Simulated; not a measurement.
# TaSeS: further runs on a relaxed guess, part 3 of 3

This session takes a relaxed cell of TaSeS and sets out to compute bands, density of states and charges, tighten the relaxation, compute its phonons and repeat the electronic structure at other levels of theory.

DFT PBE, scalar-relativistic, plane waves, PAW. The steps go on from the part before.

**4. Linear response at Γ**

input.yaml

```yaml
crystal:
  lattice:
    - [3.4434085729, 2.89e-07, 0.0]
    - [-1.7217045367, 2.9820791552, 0.0]
    - [0.0, 0.0, 29.785165]
  atoms:
    - { symbol: Ta, position: [0.0, 0.0, 0.2819860188] }
    - { symbol: Se, position: [0.6666666667, 0.3333333333, 0.3389118783] }
    - { symbol: S, position: [0.3333333333, 0.6666666667, 0.2322121029] }
  periodic: [true, true, false]
basis:
  ecutwfc: 420
kpoints:
  mp_grid: { grid: [18, 18, 1] }
hamiltonian:
  xc: pbe
scf:
  occupations: { method: fermi_dirac, width: 0.15 }
output:
  eigenvalues: true
phonons:
  method: dfpt
  eigenvectors: true
```

Started as:

```
$ dft run input.yaml --threads 1 --pin off --max-ram 3072MiB --backend cpu --events-out ev --progress --plain --runs-dir out
```

The log of the run:

```text
Warning: RAYON_NUM_THREADS=1 ignored (pool sized by the plan → 1); use --threads N
band count auto-derived: 23 (N_el = 35.0; filled up to band 18; 22 by the electrons, moments and atoms)
Engine: dft, x86_64-unknown-linux-gnu
Pseudopotentials: kind: paw
Pseudopotential: Ta, paw, valence charge 13, recommended cutoff 420 eV (normal), Ta.paw
Pseudopotential: Se, paw, valence charge 16, recommended cutoff 420 eV (normal), Se.paw
Pseudopotential: S, paw, valence charge 6, recommended cutoff 420 eV (normal), S.paw
Functional definition: PBE
  parameter kappa = 0.804
  parameter beta = 0.06672455060314922
  exchange = pbe_x(kappa = kappa, mu = beta*pi^2/3)
  correlation = pbe_c(beta = beta)
Crystal: 3 atoms, lattice volume = 305.849 Å³
Basis set: ecut = 420 eV, 5943 PW (Γ), exchange–correlation on 48×48×400 points (8 copies of the dense FFT grid, shifted against one another)
Bands: 23, of which v1, the nominal top of the filled ones, is band 18 counted from 1 (17 counted from 0)
Symmetry: 6 space group operations
k-points: 91 of 324 (irreducible under 2 space group operations, time reversal used)
Non-local potential: Ta, projectors of the file, l = 0: 3, l = 1: 2, l = 2: 2, l = 3: 1
Non-local potential: Se, projectors of the file, l = 0: 2, l = 1: 2, l = 2: 3, l = 3: 1
Non-local potential: S, projectors of the file, l = 0: 2, l = 1: 2, l = 2: 2
PAW form: soft (Blöchl's): semilocal exchange-correlation on the pseudo side does not see the compensation charge
PAW one-centre angular grid: Ta, 590 points (default); XC on 64 Gauss nodes
PAW one-centre angular grid: Se, 590 points (default); XC on 64 Gauss nodes
PAW one-centre angular grid: S, 110 points (default); XC on 64 Gauss nodes
Initial density: superposition of atomic densities (neutral atoms: chi_scale 0, normalization atom), corrected by the library's trained network
Initial wavefunctions: pseudopotential atomic-orbital guess
Functional: x = pbe(κ = 0.804, μ = 0.2195149727645171), c = pbe(β = 0.06672455060314922)
SCF iter   1: F=—  HF=-16306.188790 eV  |F-HF|=—  |Δ(HF+E_count)|=         —  Δρ=1.11e-3  dr2=2.83e-2  ethr=1.77e-3  ⟨swp⟩=11.6  Hψ=15319  notcnv=0
preconditioner: auto → LDOS  [metal: Δε(μ)=0.121 eV  Ē_g=8.901 eV  σ=0.150 eV  W_gap=0.19  n_scr=18 (ndim 8)  ℏωp=8.8 eV  f_vac=0.767  D(μ)=1.51/eV (n_scr^D=8)  β→1.0]
SCF iter   2: F=—  HF=-16306.188578 eV  |F-HF|=—  |Δ(HF+E_count)|=   2.12e-4  Δρ=6.17e-4  dr2=4.66e-3  ethr=8.08e-5  ⟨swp⟩=2.9  Hψ=4957  notcnv=0
SCF iter   3: F=—  HF=-16306.188199 eV  |F-HF|=—  |Δ(HF+E_count)|=   3.78e-4  Δρ=1.80e-4  dr2=4.12e-4  ethr=1.33e-5  ⟨swp⟩=3.4  Hψ=3694  notcnv=0
SCF iter   4: F=—  HF=-16306.188179 eV  |F-HF|=—  |Δ(HF+E_count)|=   2.05e-5  Δρ=3.71e-5  dr2=9.71e-6  ethr=1.18e-6  ⟨swp⟩=3.1  Hψ=3657  notcnv=0
SCF iter   5: F=—  HF=-16306.188180 eV  |F-HF|=—  |Δ(HF+E_count)|=   1.44e-6  Δρ=1.33e-5  dr2=6.75e-7  ethr=2.77e-8  ⟨swp⟩=4.1  Hψ=5164  notcnv=0
SCF iter   6: F=—  HF=-16306.188082 eV  |F-HF|=—  |Δ(HF+E_count)|=   9.84e-5  Δρ=3.50e-6  dr2=3.85e-8  ethr=1.93e-9  ⟨swp⟩=3.6  Hψ=4696  notcnv=0
SCF iter   7: F=—  HF=-16306.188082 eV  |F-HF|=—  |Δ(HF+E_count)|=   1.88e-7  Δρ=7.55e-7  dr2=1.77e-9  ethr=1.10e-10  ⟨swp⟩=3.6  Hψ=4228  notcnv=0
SCF iter   8: F=—  HF=-16306.188082 eV  |F-HF|=—  |Δ(HF+E_count)|=   1.53e-8  Δρ=1.85e-7  dr2=1.18e-10  ethr=5.06e-12  ⟨swp⟩=3.5  Hψ=4818  notcnv=0
SCF iter   9: F=-16306.188082 eV  HF=-16306.188082 eV  |F-HF|=8.48e-10  |Δ(HF+E_count)|=   1.72e-9  Δρ=5.00e-8  dr2=6.32e-12  ethr=1.00e-12  ⟨swp⟩=16.3  Hψ=16915  notcnv=0
SCF 1 converged in 9 iterations: F = -16306.188082 eV  dr2 = 6.32e-12
DFPT response loops at Γ: preconditioner auto → none (partly filled bands, converged f_vac=0.768); β = 0.50; Broyden in place of MSR1
SCF converged after 9 iterations
Free energy (F): -16306.188082 eV
Harris-Foulkes:  -16306.188082 eV  (|F-HF|=8.48e-10)
Internal energy: -16306.079599 eV  (E = F + TS)
E sigma→0 (E₀):  -16306.133841 eV
Entropy (-TS):   -0.108483 eV (-36.161 meV/atom)
Fermi energy:    -4.865503 eV
--- Per-component energies (eV) ---
  E_band       = -1096.346287
  E_kinetic    = 590.435492
  E_local      = -67587.712870  (includes V_loc(G=0)·N_el)
  E_nonlocal   = -553.348056
  E_hartree    = 33371.289458
  E_xc         = -419.760439
  E_vxc        = -389.590793  (∫ρ·V_xc dr)
  E_paw        = -10907.953698  (= ΣΔE_a)
  E_vpaw       = 101.291445  (= ΣTr[D̂ρ^β])
  E_aug_tail   = -0.000424  (compensation charges beyond the density's cutoff)
  E_ewald      = 29200.970938
  E_smearing   = -0.108483  (= −TS)
  E_closure    = 0.000000  (closes the sum)
  Σ components = -16306.188082   (vs F -16306.188082, Δ=0.00e0)
--- Band table (eV; the first three rows and the last of 91) ---
  k-point 0: bands = ["-73.7094", "-52.6505", "-52.6505", "-52.6357", "-52.6357", "-52.6269", "-40.1547", "-40.1547", "-40.1456", "-19.4786", "-18.2086", "-10.8973", "-8.4591", "-8.4591", "-7.4233", "-5.2139", "-5.2139", "-4.7187", "-4.7187", "-4.4916", "-0.9285", "-0.9151", "-0.9151"]
  k-point 1: bands = ["-73.7091", "-52.6505", "-52.6505", "-52.6358", "-52.6357", "-52.6269", "-40.1612", "-40.1562", "-40.1443", "-19.4367", "-18.1996", "-10.8455", "-8.6298", "-8.4397", "-7.2824", "-5.7111", "-5.4863", "-4.6542", "-4.4387", "-4.2833", "-1.1437 (-1.1437°)", "-0.9370", "-0.8053"]
  k-point 2: bands = ["-73.7084", "-52.6505", "-52.6503", "-52.6358", "-52.6358", "-52.6268", "-40.1800", "-40.1605", "-40.1406", "-19.3139", "-18.1735", "-10.6944", "-8.9656", "-8.3890", "-7.0611", "-6.5171", "-5.8732", "-4.7486", "-4.0320", "-3.9592", "-1.5142 (-1.5142°)", "-0.9784", "-0.5320"]
  k-point 90: bands = ["-73.7009", "-52.6500", "-52.6488", "-52.6364", "-52.6360", "-52.6257", "-40.3284", "-40.2436", "-40.1028", "-17.8735", "-17.7814", "-10.4810", "-9.8258", "-8.9394", "-8.5945", "-8.3984", "-7.5881", "-4.2508", "-3.6593", "-2.3545", "-1.5589", "0.0494", "1.2443"]
  ° read free of the cell's end (the report's vacuum.weakly_bound_levels)
--- Phonons (Γ-DFPT): 6 representative perturbations + reference, on 91 of 324 k-points (Σ response iterations 34) ---
  k mesh reduced under 2 symmetry operations, with k and −k counted as one. Each operation leaves every solved perturbation unchanged. A smaller set is not used because it would not reduce the number of displacements times k-points to solve
  ASR residual: 1.691e-3 → 0.000e0 eV/Å²; symmetrization residual: 1.660e-5 eV/Å²
  ASR residual per site (eV/Å²): 1.69e-3 1.16e-4 1.03e-4
  Γ frequencies (cm⁻¹): 0.00 0.00 0.00 138.49 138.49 233.27 233.27 241.33 345.74
  non-analytic LO–TO correction: not included (Born effective charges unavailable; polar crystals: no LO–TO splitting at Γ)
```

It took 11 min on 1 thread of Intel Xeon Platinum 8259CL at 2.50GHz (Skylake/Cascade Lake), shared host; peak memory 2.2 GiB.

Optical levels at the zone centre, without the three acoustic modes (i: imaginary):

| cm⁻¹ | THz | modes |
| --- | --- | --- |
| 138 | 4.15 | 2 |
| 233 | 6.99 | 2 |
| 241 | 7.23 | 1 |
| 346 | 10.37 | 1 |

Displacements in the lowest optical mode (138 cm⁻¹), eigenvector over the root of the mass, scaled so that the longest move is 1. It is one member of a degenerate level, so its direction within the level is arbitrary.

| atom | x | y | z |
| --- | --- | --- | --- |
| Ta1 | 0.06 | 0.44 | 0.00 |
| Se2 | -0.14 | -0.99 | 0.00 |
| S3 | -0.01 | -0.04 | 0.00 |

Displacements in the highest mode (346 cm⁻¹), eigenvector over the root of the mass, scaled so that the longest move is 1.

| atom | x | y | z |
| --- | --- | --- | --- |
| Ta1 | 0.00 | 0.00 | -0.18 |
| Se2 | 0.00 | 0.00 | 0.01 |
| S3 | 0.00 | 0.00 | 1.00 |

**5. The same geometry with LDA**

input.yaml

```yaml
crystal:
  lattice:
    - [3.4401589497, 2.887e-07, 0.0]
    - [-1.7200797249, 2.9792648992, 0.0]
    - [0.0, 0.0, 29.785165]
  atoms:
    - { symbol: Ta, position: [0.0, 0.0, 0.282026] }
    - { symbol: Se, position: [0.6666666667, 0.3333333333, 0.338933] }
    - { symbol: S, position: [0.3333333333, 0.6666666667, 0.232151] }
  periodic: [true, true, false]
basis:
  ecutwfc: 420
kpoints:
  mp_grid: { grid: [18, 18, 1] }
  band_path:
    path:
      - [0.0, 0.0, 0.0]
      - [0.5, 0.0, 0.0]
      - [0.33333333, 0.33333333, 0.0]
      - [0.0, 0.0, 0.0]
    npoints: 14
hamiltonian:
  xc: lda
scf:
  occupations: { method: gaussian, width: 0.1 }
  n_extra_bands: 7
output:
  forces: true
  stress: true
  eigenvalues: true
  populations: true
  dos: { projected: true, de: 0.02, nscf_kmesh: { grid: [22, 22, 1] } }
  bader: true
  write_density: true
  write_potential: true
  elf: true
  volumetric_format: npy
```

Started as:

```
$ dft run input.yaml --threads 1 --pin off --max-ram 3072MiB --backend cpu --events-out ev --progress --plain --runs-dir out
```

The log of the run:

```text
Warning: RAYON_NUM_THREADS=1 ignored (pool sized by the plan → 1); use --threads N
scf.n_extra_bands = 7 over 18 filled bands (N_el = 35.0): the run solves 25 bands
Engine: dft, x86_64-unknown-linux-gnu
Pseudopotentials: kind: paw
Pseudopotential: Ta, paw, valence charge 13, recommended cutoff 420 eV (normal), Ta.paw
Pseudopotential: Se, paw, valence charge 16, recommended cutoff 420 eV (normal), Se.paw
Pseudopotential: S, paw, valence charge 6, recommended cutoff 420 eV (normal), S.paw
Functional definition: SPW92
  exchange = slater_x
  correlation = pw_c
Crystal: 3 atoms, lattice volume = 305.272 Å³
Basis set: ecut = 420 eV, 5943 PW (Γ)
Bands: 25, of which v1, the nominal top of the filled ones, is band 18 counted from 1 (17 counted from 0)
Symmetry: 6 space group operations
Space group: P3m1 (ITA 156), of the structure as read, at distance tolerance 6.7e-5 Å
k-points: 37 of 324 (time reversal used)
Non-local potential: Ta, projectors of the file, l = 0: 3, l = 1: 2, l = 2: 2, l = 3: 1
Non-local potential: Se, projectors of the file, l = 0: 2, l = 1: 2, l = 2: 3, l = 3: 1
Non-local potential: S, projectors of the file, l = 0: 2, l = 1: 2, l = 2: 2
PAW form: soft (Blöchl's): semilocal exchange-correlation on the pseudo side does not see the compensation charge
PAW frozen core: Ta, regenerated for the run's functional, and the local potential with it (the file was generated under x = pbe(κ = 0.804, μ = 0.2195149727645171), c = pbe(β = 0.06672455060314922))
PAW frozen core: Se, regenerated for the run's functional, and the local potential with it (the file was generated under x = pbe(κ = 0.804, μ = 0.2195149727645171), c = pbe(β = 0.06672455060314922))
PAW frozen core: S, regenerated for the run's functional, and the local potential with it (the file was generated under x = pbe(κ = 0.804, μ = 0.2195149727645171), c = pbe(β = 0.06672455060314922))
PAW one-centre angular grid: Ta, 590 points (default); XC on 64 Gauss nodes
PAW one-centre angular grid: Se, 590 points (default); XC on 64 Gauss nodes
PAW one-centre angular grid: S, 110 points (default); XC on 64 Gauss nodes
Initial density: superposition of atomic densities (neutral atoms: chi_scale 0, normalization atom), corrected by the library's trained network
Initial wavefunctions: pseudopotential atomic-orbital guess
Functional: x = slater, c = lda
SCF iter   1: F=—  HF=-15938.051120 eV  |F-HF|=—  |Δ(HF+E_count)|=         —  Δρ=3.17e-3  dr2=1.09e-1  ethr=1.77e-3  ⟨swp⟩=14.2  Hψ=7470  notcnv=0  defer=2
preconditioner: auto → LDOS  [insulator: Δε(μ)=0.104 eV  Ē_g=9.707 eV  σ=0.100 eV  W_gap=0.53  n_scr=18 (ndim 8)  ℏωp=8.8 eV  f_vac=0.767  D(μ)=1.34/eV (n_scr^D=8)  ε∞_Penn≈1.8  β→1.0]
SCF iter   2: F=—  HF=-15938.039533 eV  |F-HF|=—  |Δ(HF+E_count)|=   1.16e-2  Δρ=1.26e-3  dr2=9.38e-3  ethr=3.10e-4  ⟨swp⟩=2.5  Hψ=1640  notcnv=0  defer=90
SCF iter   3: F=—  HF=-15938.038874 eV  |F-HF|=—  |Δ(HF+E_count)|=   6.59e-4  Δρ=3.04e-4  dr2=7.20e-4  ethr=2.68e-5  ⟨swp⟩=3.3  Hψ=1535  notcnv=0  defer=90
SCF iter   4: F=—  HF=-15938.038798 eV  |F-HF|=—  |Δ(HF+E_count)|=   7.55e-5  Δρ=6.63e-5  dr2=3.26e-5  ethr=2.06e-6  ⟨swp⟩=3.2  Hψ=1586  notcnv=0  defer=90
SCF iter   5: F=—  HF=-15938.038701 eV  |F-HF|=—  |Δ(HF+E_count)|=   9.78e-5  Δρ=2.01e-5  dr2=1.85e-6  ethr=9.33e-8  ⟨swp⟩=3.5  Hψ=1659  notcnv=0  defer=90
SCF iter   6: F=-15938.038702 eV  HF=-15938.038701 eV  |F-HF|=2.10e-7  |Δ(HF+E_count)|=   5.96e-7  Δρ=4.89e-6  dr2=7.01e-8  ethr=2.86e-10  ⟨swp⟩=26.1  Hψ=11542  notcnv=0
SCF 1 converged in 6 iterations: F = -15938.038702 eV  dr2 = 7.01e-8
NSCF: frozen V_eff on 43 k-points
NSCF: frozen V_eff on 52 k-points
WARN: The output density's exchange-correlation potential varies sharply where the density is thin. Do not read a vacuum level from v_tot or v_xc, or from such a field of the output density. On a cell that repeats whose density bears no net charge and no dipole along the vacuum's axis use v_es (v_loc + v_h of the components); under efield.dipole_correction with no amplitude use v_es + v_field, which holds any external_charges[].barrier, or the levels of the report's work_function block, which leave it out; under a non-zero efield.amplitude the vacuum is tilted and has no level; on a cell that repeats and bears such a dipole with no correction it is tilted too, and efield.dipole_correction with no amplitude gives each side of its ramp a level where efield: is served; in a cell that repeats whose density bears a net charge (total_charge, or a fill off its count) it is curved and has none; of a slab under crystal.periodic whose density bears no net charge use v_es, which has a level on each side, short of where the two are joined; of another it falls or rises all the way out and has none; of a slab beside external_charges read slab_vacuum_level instead, which it has where they leave it neutral. The grid or the basis barely resolves most such structure, and the values can differ between equally converged runs; as a rule a tighter scf.convergence.dr2_threshold does not remove it. Where the density itself ripples (under the LDA too) a higher basis.ecutwfc lessens it. The files hold the spikes' plane waves up to the density's cutoff. Files: v_tot_of_output_density and the like, and their columns of v_z.tsv (output.write_potential); v_xc_of_output_density and the like, and their columns of v_comp_z.tsv (output.write_potential_components). Measured: with its Gaussian average of σ = 0.25 Å subtracted twice, the exchange-correlation potential is over 0.1 eV at 374 of the grid points where the equally averaged density (valence and model cores) is under 1e-3 e/Å³, and 0.400 eV at the most among them, at an averaged density of 2.9e-5 e/Å³. The input density's (outcome.potential() and, of a run that writes arrays, v_tot and v_xc) is over 0.1 eV, so measured, at 395 points of its own thin density, 0.399 eV at the most. See output.write_potential in the manual, Limitations
SCF converged after 6 iterations
Free energy (F): -15938.038702 eV
Harris-Foulkes:  -15938.038701 eV  (|F-HF|=2.10e-7)
Internal energy: -15938.032291 eV  (E = F + TS)
E sigma→0 (E₀):  -15938.035496 eV
Entropy (-TS):   -0.006410 eV (-2.137 meV/atom)
Fermi energy:    -5.108695 eV
--- Per-component energies (eV) ---
  E_band       = -1105.474065
  E_kinetic    = 591.120762
  E_local      = -67720.273409  (includes V_loc(G=0)·N_el)
  E_nonlocal   = -540.047919
  E_hartree    = 33431.652866
  E_xc         = -416.241255
  E_vxc        = -389.730340  (∫ρ·V_xc dr)
  E_paw        = -10544.359940  (= ΣΔE_a)
  E_vpaw       = 90.170172  (= ΣTr[D̂ρ^β])
  E_aug_tail   = -0.000441  (compensation charges beyond the density's cutoff)
  E_ewald      = 29257.487583
  E_core_change = 2.629463  (= ΣΔE_core)
  E_smearing   = -0.006410  (= −TS)
  E_closure    = 0.000000  (closes the sum)
  Σ components = -15938.038702   (vs F -15938.038702, Δ=0.00e0)
--- Forces (eV/Å), atoms counted from 1 ---
  atom   1  Ta    -0.00000000     0.00000000     0.02144943
  atom   2  Se     0.00000000    -0.00000000    -0.64681059
  atom   3  S     -0.00000000     0.00000000     0.62549833
  max |Σ_I F_I| component: 1.37e-4 eV/Å
--- 2D stress c σ (N/m, compression-positive) ---
       -4.122889      -0.000000       0.000000
       -0.000000      -4.122889       0.000000
        0.000000       0.000000       0.000000
  P = ½ c Tr σ = -4.1229 N/m
--- Band table (eV; the first three rows and the last of 37) ---
  k-point 0: bands = ["-73.9095", "-53.0340", "-53.0340", "-53.0206", "-53.0206", "-53.0125", "-40.3465", "-40.3465", "-40.3453", "-19.6991", "-18.4045", "-11.1289", "-8.6675", "-8.6675", "-7.6474", "-5.4077", "-5.4077", "-5.0056", "-5.0056", "-4.7815", "-1.1659 (-1.1659°)", "-1.1659 (-1.1659°)", "-1.1170 (-1.1172°)", "-0.3239", "0.0952"]
  k-point 1: bands = ["-73.9093", "-53.0340", "-53.0339", "-53.0206", "-53.0206", "-53.0125", "-40.3532", "-40.3481", "-40.3440", "-19.6572", "-18.3952", "-11.0763", "-8.8425", "-8.6473", "-7.5006", "-5.9298", "-5.7039", "-4.9365", "-4.7029", "-4.5587", "-1.4011 (-1.4011°)", "-1.1880 (-1.1880°)", "-0.9745 (-0.9748°)", "-0.2453", "0.2086"]
  k-point 2: bands = ["-73.9085", "-53.0340", "-53.0337", "-53.0207", "-53.0206", "-53.0124", "-40.3723", "-40.3525", "-40.3402", "-19.5342", "-18.3679", "-10.9228", "-9.1831", "-8.5943", "-7.2702", "-6.7443", "-6.0975", "-5.0309", "-4.2929", "-4.2381", "-1.7910 (-1.7910°)", "-1.2298 (-1.2298°)", "-0.6482 (-0.6491°)", "-0.0288", "0.4401"]
  k-point 36: bands = ["-73.8998", "-53.0329", "-53.0325", "-53.0212", "-53.0209", "-53.0112", "-40.4987", "-40.4951", "-40.2967", "-17.9119", "-17.8157", "-10.3731", "-10.2042", "-10.0091", "-8.5396", "-8.4779", "-8.4578", "-3.8508", "-3.6515", "-3.6246", "-1.0634", "-0.9295", "0.7124", "2.5649", "2.9102"]
  ° read free of the cell's end (the report's vacuum.weakly_bound_levels)
--- Löwdin populations: 3 sites ---
  site symbol       q [e]
     0     Ta     12.4588
     1     Se     16.1645
     2      S      6.1917
  spilling = 0.005285 (of n_electrons = 35.000000)
--- Bader charges: 3 sites ---
  site symbol  charge [e]  shift [e]
     0     Ta      1.6247     0.0050
     1     Se     -0.7332     0.0023
     2      S     -0.8915     0.0027
  estimated error of the sums over rays = 6.9e-4 e
```

It took 2.1 min on 1 thread of Intel Xeon Platinum 8259CL at 2.50GHz (Skylake/Cascade Lake), shared host; peak memory 0.7 GiB.

Per atom:

```
atom  Löwdin electrons  Bader charge (e)  Bader volume (Å³)
 Ta1             12.46             +1.62               13.7
 Se2             16.16             -0.73               29.4
  S3              6.19             -0.89               26.8
```

The Löwdin counts miss 0.18 of the 35 electrons, which the atomic orbitals do not span, so they are no charges.

From bands.tsv, the levels nearest the Fermi level at the path's corners, in eV from the Fermi level:

| point | band 14 | band 15 | band 16 | band 17 | band 18 | band 19 | band 20 | band 21 |
| --- | --- | --- | --- | --- | --- | --- | --- | --- |
| Γ | -3.56 | -2.54 | -0.30 | -0.30 | 0.10 | 0.10 | 0.33 | 3.94 |
| M | -4.09 | -3.62 | -2.69 | -1.63 | -1.04 | 2.20 | 2.68 | 4.12 |
| K | -4.90 | -3.43 | -3.37 | -3.35 | 1.26 | 1.46 | 1.48 | 4.04 |
| Γ | -3.56 | -2.54 | -0.30 | -0.30 | 0.10 | 0.10 | 0.33 | 3.94 |

Counts of states by energy window (eV from the Fermi level), total and by projection:

| from | to | total | Ta 5d | Se 4p | S 3p |
| --- | --- | --- | --- | --- | --- |
| -6 | -5 | 1.65 | 0.39 | 0.40 | 0.57 |
| -5 | -4 | 2.94 | 0.73 | 0.97 | 1.07 |
| -4 | -3 | 3.30 | 1.03 | 0.84 | 1.27 |
| -3 | -2 | 2.48 | 0.34 | 1.21 | 0.80 |
| -2 | -1 | 1.11 | 0.23 | 0.55 | 0.29 |
| -1 | 0 | 1.09 | 0.67 | 0.18 | 0.20 |
| 0 | 1 | 1.52 | 1.00 | 0.25 | 0.22 |
| 1 | 2 | 1.99 | 1.38 | 0.31 | 0.21 |
| 2 | 3 | 1.49 | 1.24 | 0.09 | 0.06 |
| 3 | 4 | 2.38 | 1.20 | 0.36 | 0.46 |
| 4 | 5 | 2.01 | 0.66 | 0.26 | 0.24 |

The solved bands begin to run out at 5.2 eV, so nothing above is shown.

Below -6 eV lie 22 or so more states.

Density in a lattice plane of the grid's cell (edges 3.44 and 29.79 Å, at 0.000 of the third edge), which holds Ta.

Ten even steps from ' ' (0.00 e/Å³) to '@' (3.74 e/Å³):
```
            
            
            
            
            
            
            
            
            
            
            
            
      ..    
@@==      ==
::..  ..  ..
            
            
            
            
            
```
Columns run along the first of these edges and rows up along the second, over one cell in 6 and 20 even steps from the bottom left corner. Atoms in the plane (fractional): Ta at (0.00, 0.28).

ELF in the same plane.

Values, 12 rows by 6 columns:
```
0.00 0.00 0.00 0.00 0.00 0.00
0.00 0.00 0.00 0.00 0.00 0.00
0.00 0.00 0.00 0.00 0.00 0.00
0.00 0.00 0.00 0.00 0.00 0.00
0.00 0.00 0.00 0.00 0.00 0.00
0.00 0.00 0.00 0.00 0.00 0.00
0.00 0.00 0.02 0.05 0.02 0.00
0.16 0.34 0.68 0.71 0.68 0.34
0.32 0.20 0.55 0.71 0.55 0.20
0.00 0.01 0.04 0.11 0.04 0.01
0.00 0.00 0.00 0.00 0.00 0.00
0.00 0.00 0.00 0.00 0.00 0.00
```
Columns run along the first of these edges and rows up along the second, over one cell in 6 and 12 even steps from the bottom left corner. Atoms in the plane (fractional): Ta at (0.00, 0.28).

Both are smooth fields of the valence electrons: close to the nuclei they are not physical.

Maxima of ELF outside the ion cores: 0.94 beside S, off the lines to its neighbours, 0.9 Å from S; 0.88 beside Se, off the lines to its neighbours, 0.9 Å from Se.

**6. The levels side by side**

```
level  gap (eV)  pressure (GPa)  CPU time  against the first
  PBE      0.00             n/a   2.3 min                × 1
  LDA      0.00             n/a   2.1 min             × 0.92
```

All at the geometry relaxed with the first.

**7. Outcome**

The summary covers parts 1 to 3.

| quantity | value |
| --- | --- |
| gap | none (metal) |
| states at the Fermi level | 1.55 per eV per cell |
| Bader charges | Ta +1.73, Se -0.78, S -0.95 e |
| optical modes at Γ | 138 to 346 cm⁻¹ |
| gap (LDA) | none (metal) |
| states at the Fermi level (LDA) | 1.59 per eV per cell |
| Bader charges (LDA) | Ta +1.62, Se -0.73, S -0.89 e |

What this shows: It comes out metallic. Of the projected weight within 0.25 eV of the Fermi level, the largest part is Ta 5d (73 %). Bader charges reach 1.7 e, so charge transfer in this metal is strong. No zone-centre mode is imaginary. That tests stability at Γ alone. All levels find a metal. Spin-orbit coupling is left out, which matters for the bands of Ta. The final runs have no spin polarisation, so a magnetic state may lie lower. In a metal such response values depend on mesh and smearing, which were not converged here.
